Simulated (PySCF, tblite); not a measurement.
**C2H12Si3: a rotation path, then NMR shifts on frames**

Aim: move C2H12Si3 (`[SiH3]CC([SiH3])[SiH3]`) away from its starting geometry and see how NMR shifts follow the geometry.

Programs: tblite 0.8.0 and PySCF 2.14.0, with density-fitted response routines of our own. Each step states its level of theory. These are calculated values for one molecule in the gas phase, unless marked as measured. Atoms are numbered from 0 throughout.

**1. Starting geometry**

17 atoms, charge 0, multiplicity 1; geometry from: GFN2-xTB.

Bonds of the start (Å): Si0–C1 1.90, C1–C2 1.54, C2–Si3 1.90, C2–Si4 1.91, Si0–H5 1.47, Si0–H6 1.46, Si0–H7 1.47, C1–H8 1.09, C1–H9 1.10, C2–H10 1.10, Si3–H11 1.47, Si3–H12 1.47, Si3–H13 1.46, Si4–H14 1.46, Si4–H15 1.46, Si4–H16 1.47.

**2. A band between two rotamers with GFN2-xTB**

What the job is given:

```
{"job": {"kind": "neb", "xc": "GFN2-xTB", "basis": "xTB", "atoms": [0, 1, 2, 3], "turn": 120}, "charge": 0, "multiplicity": 1}
Si    -2.438128    -0.078226     0.337222
C     -0.629615    -0.556950     0.679361
C      0.381707    -0.150288    -0.403397
Si     0.719968     1.722580    -0.442021
Si     1.991596    -1.154336    -0.201980
H     -3.282685    -0.726524     1.344794
H     -2.634909     1.369829     0.408038
H     -2.815411    -0.558942    -0.995301
H     -0.313789    -0.141816     1.639740
H     -0.602993    -1.644941     0.805996
H     -0.036783    -0.423362    -1.379217
H      1.211494     2.155804     0.869247
H     -0.493347     2.474327    -0.773861
H      1.732354     2.005967    -1.461658
H      2.932161    -0.832360    -1.275795
H      2.601658    -0.863548     1.097164
H      1.669724    -2.585184    -0.258242
```

Method: GFN2-xTB climbing-image nudged elastic band, gas phase.

Run with:

```console
> OMP_NUM_THREADS=1 python probes_run.py task.json out
```

The driver reads the jobs from task.json and runs them one after another.

The program printed:

```text
image   E - E0 / eV
  0      -0.0000
  1       0.0117
  2       0.0359
  3       0.0589
  4       0.0643
  5       0.0479
  6       0.0223
  7       0.0161
  8      -0.0005
```

The final band, with the dihedral Si0–C1–C2–Si3:

```csv
image,dihedral (°),energy (eV),energy (kcal/mol)
0,72,0.000,0.0
1,84,0.012,0.3
2,95,0.036,0.8
3,107,0.059,1.4
4,119,0.064,1.5
5,132,0.048,1.1
6,145,0.022,0.5
7,163,0.016,0.4
8,168,-0.001,0.0
```

**3. Shielding tensors: image 0, PBE0/pcSseg-1**

What the job is given:

```
{"job": {"kind": "nmr", "xc": "PBE0", "basis": "pcSseg-1", "pop": false}, "charge": 0, "multiplicity": 1}
Si    -2.438100    -0.078200     0.337200
C     -0.629600    -0.556900     0.679400
C      0.381700    -0.150300    -0.403400
Si     0.720000     1.722600    -0.442000
Si     1.991600    -1.154300    -0.202000
H     -3.282700    -0.726500     1.344800
H     -2.634900     1.369800     0.408000
H     -2.815400    -0.558900    -0.995300
H     -0.313800    -0.141800     1.639700
H     -0.603000    -1.644900     0.806000
H     -0.036800    -0.423400    -1.379200
H      1.211500     2.155800     0.869200
H     -0.493300     2.474300    -0.773900
H      1.732400     2.006000    -1.461700
H      2.932200    -0.832400    -1.275800
H      2.601700    -0.863500     1.097200
H      1.669700    -2.585200    -0.258200
```

With the program's defaults for keys left out, this is: GIAO PBE0/pcSseg-1 NMR shielding, non-relativistic, gas phase.

The program printed:

```text
coarse grid: 14488 points
cycle   1  E = -951.3125036165  dE = -7.209e-02  |g| = 3.387e-01  |ddm| = 3.517e+00
cycle   2  E = -951.2919647328  dE =  2.054e-02  |g| = 4.295e-01  |ddm| = 6.936e-01
cycle   3  E = -951.3412376031  dE = -4.927e-02  |g| = 4.535e-02  |ddm| = 4.634e-01
cycle   4  E = -951.3417936141  dE = -5.560e-04  |g| = 9.699e-03  |ddm| = 6.330e-02
cycle   5  E = -951.3418104127  dE = -1.680e-05  |g| = 4.456e-03  |ddm| = 1.369e-02
cycle   6  E = -951.3418153705  dE = -4.958e-06  |g| = 5.647e-04  |ddm| = 4.167e-03
final grid: 122664 points
cycle   7  E = -951.3697003184  dE = -1.610e-05  |g| = 5.832e-03  |ddm| = 1.963e-02
cycle   8  E = -951.3696911794  dE =  9.139e-06  |g| = 8.161e-03  |ddm| = 1.350e-02
cycle   9  E = -951.3697091471  dE = -1.797e-05  |g| = 4.076e-04  |ddm| = 8.088e-03
cycle  10  E = -951.3697091756  dE = -2.846e-08  |g| = 1.463e-04  |ddm| = 4.824e-04
cycle  11  E = -951.3697091806  dE = -5.047e-09  |g| = 3.354e-05  |ddm| = 1.362e-04
cycle  12  E = -951.3697091809  dE = -2.722e-10  |g| = 5.455e-06  |ddm| = 4.456e-05
converged SCF energy = -951.3697091809

GIAO shielding tensors (ppm)
atom      isotropic    diamagn.    paramagn.     s11        s22        s33       span
  0 Si     420.399     879.978    -459.579    379.909    413.833    467.455     87.545
  1 C      176.987     252.191     -75.204    163.392    172.895    194.676     31.284
  2 C      187.519     255.406     -67.887    169.327    189.831    203.398     34.071
  3 Si     418.705     880.899    -462.193    380.605    401.730    473.781     93.175
  4 Si     408.681     880.431    -471.750    362.457    387.875    475.711    113.253
  5 H       27.772      28.746      -0.974     24.159     25.361     33.796      9.637
  6 H       27.555      29.435      -1.880     23.563     26.938     32.162      8.599
  7 H       27.991      29.487      -1.496     24.686     26.323     32.963      8.277
  8 H       30.916      32.821      -1.905     26.536     29.821     36.393      9.857
  9 H       30.531      32.499      -1.968     24.026     30.442     37.126     13.100
 10 H       31.473      33.857      -2.384     26.854     29.841     37.725     10.871
 11 H       28.032      30.137      -2.105     25.009     26.066     33.020      8.011
 12 H       27.432      30.104      -2.672     23.137     26.664     32.494      9.357
 13 H       27.818      29.893      -2.075     24.105     25.859     33.491      9.386
 14 H       27.622      29.476      -1.855     23.705     25.623     33.538      9.833
 15 H       27.914      29.649      -1.736     24.726     26.259     32.756      8.029
 16 H       27.751      29.620      -1.869     24.149     25.903     33.201      9.053
```

It took 44 s on 1 thread, shared host.

The references, computed at this level on geometries of the same kind, shield at (ppm): ¹H TMS 31.72, ¹³C TMS 186.9, ²⁹Si TMS 349.2. Their shielding less the atom's gives the shift. The references are single molecules in the gas phase. Each atom is listed at this fixed geometry, with no averaging over motion; a spectrum would average atoms that exchange fast.

```csv
atoms,environment,σ (ppm),δ (ppm)
C1,sp3 CH2 bonded to Si,177.0,9.9
C2,sp3 CH bonded to 2 Si,187.5,-0.6
H12,hydrogen on a silicon bonded to C,27.43,4.29
H6,hydrogen on a silicon bonded to C,27.55,4.16
H14,hydrogen on a silicon bonded to C,27.62,4.10
H16,hydrogen on a silicon bonded to C,27.75,3.97
H5,hydrogen on a silicon bonded to C,27.77,3.95
H13,hydrogen on a silicon bonded to C,27.82,3.90
H15,hydrogen on a silicon bonded to C,27.91,3.80
H7,hydrogen on a silicon bonded to C,27.99,3.73
H11,hydrogen on a silicon bonded to C,28.03,3.69
H9,hydrogen on an sp3 CH2 bonded to Si,30.53,1.19
H8,hydrogen on an sp3 CH2 bonded to Si,30.92,0.80
H10,hydrogen on an sp3 CH bonded to 2 Si,31.47,0.24
Si4,"silicon bonded to C, 3 H",408.7,-59.5
Si3,"silicon bonded to C, 3 H",418.7,-69.5
Si0,"silicon bonded to C, 3 H",420.4,-71.2
```

**4. Shielding tensors: image 2, PBE0/pcSseg-1**

What the job is given:

```
{"job": {"kind": "nmr", "xc": "PBE0", "basis": "pcSseg-1", "pop": false}, "charge": 0, "multiplicity": 1}
Si    -2.453200    -0.299200     0.258600
C     -0.625400    -0.366800     0.770300
C      0.363000    -0.025800    -0.361600
Si     0.880200     1.804500    -0.334100
Si     1.859300    -1.204400    -0.314400
H     -3.262500    -0.821700     1.362700
H     -2.867300     1.068600    -0.056800
H     -2.643300    -1.143400    -0.925300
H     -0.454200     0.293900     1.623800
H     -0.432300    -1.376600     1.145500
H     -0.128900    -0.200600    -1.325900
H      1.472500     2.121900     0.969000
H     -0.280900     2.673900    -0.545300
H      1.863700     2.049500    -1.390800
H      2.778300    -0.917100    -1.416300
H      2.552200    -1.061000     0.967200
H      1.371700    -2.583600    -0.436500
```

Method: GIAO PBE0/pcSseg-1 NMR shielding, non-relativistic, gas phase.

The program printed:

```text
coarse grid: 14488 points
cycle   1  E = -951.3116840414  dE = -7.136e-02  |g| = 3.396e-01  |ddm| = 3.523e+00
cycle   2  E = -951.2910000217  dE =  2.068e-02  |g| = 4.307e-01  |ddm| = 7.019e-01
cycle   3  E = -951.3405418390  dE = -4.954e-02  |g| = 4.544e-02  |ddm| = 4.709e-01
cycle   4  E = -951.3410971743  dE = -5.553e-04  |g| = 9.453e-03  |ddm| = 6.273e-02
cycle   5  E = -951.3411127996  dE = -1.563e-05  |g| = 4.388e-03  |ddm| = 1.376e-02
cycle   6  E = -951.3411176065  dE = -4.807e-06  |g| = 5.585e-04  |ddm| = 4.094e-03
final grid: 122664 points
cycle   7  E = -951.3686086020  dE = -1.636e-05  |g| = 5.634e-03  |ddm| = 1.900e-02
cycle   8  E = -951.3686001124  dE =  8.490e-06  |g| = 7.866e-03  |ddm| = 1.300e-02
cycle   9  E = -951.3686168021  dE = -1.669e-05  |g| = 4.028e-04  |ddm| = 7.887e-03
cycle  10  E = -951.3686168311  dE = -2.893e-08  |g| = 1.343e-04  |ddm| = 4.858e-04
cycle  11  E = -951.3686168353  dE = -4.207e-09  |g| = 3.387e-05  |ddm| = 1.269e-04
cycle  12  E = -951.3686168355  dE = -2.728e-10  |g| = 6.104e-06  |ddm| = 4.337e-05
converged SCF energy = -951.3686168355

GIAO shielding tensors (ppm)
atom      isotropic    diamagn.    paramagn.     s11        s22        s33       span
  0 Si     418.763     880.046    -461.283    379.417    407.343    469.529     90.112
  1 C      178.921     251.910     -72.989    161.691    175.729    199.342     37.651
  2 C      191.003     255.699     -64.697    169.380    192.810    210.817     41.437
  3 Si     414.589     880.777    -466.188    374.036    394.629    475.103    101.067
  4 Si     411.150     880.617    -469.467    368.650    390.565    474.236    105.586
  5 H       27.726      28.772      -1.045     24.030     25.208     33.941      9.912
  6 H       27.722      29.432      -1.709     23.901     26.715     32.551      8.650
  7 H       27.972      29.586      -1.614     24.496     26.539     32.879      8.384
  8 H       30.942      32.845      -1.903     25.990     30.126     36.710     10.720
  9 H       30.805      32.813      -2.008     24.343     30.892     37.180     12.836
 10 H       31.701      34.345      -2.644     26.741     30.489     37.873     11.132
 11 H       27.975      30.047      -2.072     24.825     26.117     32.982      8.157
 12 H       27.553      29.894      -2.341     23.430     26.412     32.818      9.388
 13 H       27.742      29.748      -2.006     23.945     25.672     33.608      9.662
 14 H       27.651      29.558      -1.906     23.672     25.581     33.701     10.029
 15 H       27.919      29.817      -1.898     24.689     26.216     32.853      8.165
 16 H       27.735      29.793      -2.058     23.936     26.151     33.117      9.181
```

It took 44 s on 1 thread, shared host.

This run: δ C1 8.0, C2 -4.1, Si4 -62.0, Si3 -65.4, H12 4.16, H14 4.07 ppm.

(Part 1 of 2 ends here.)
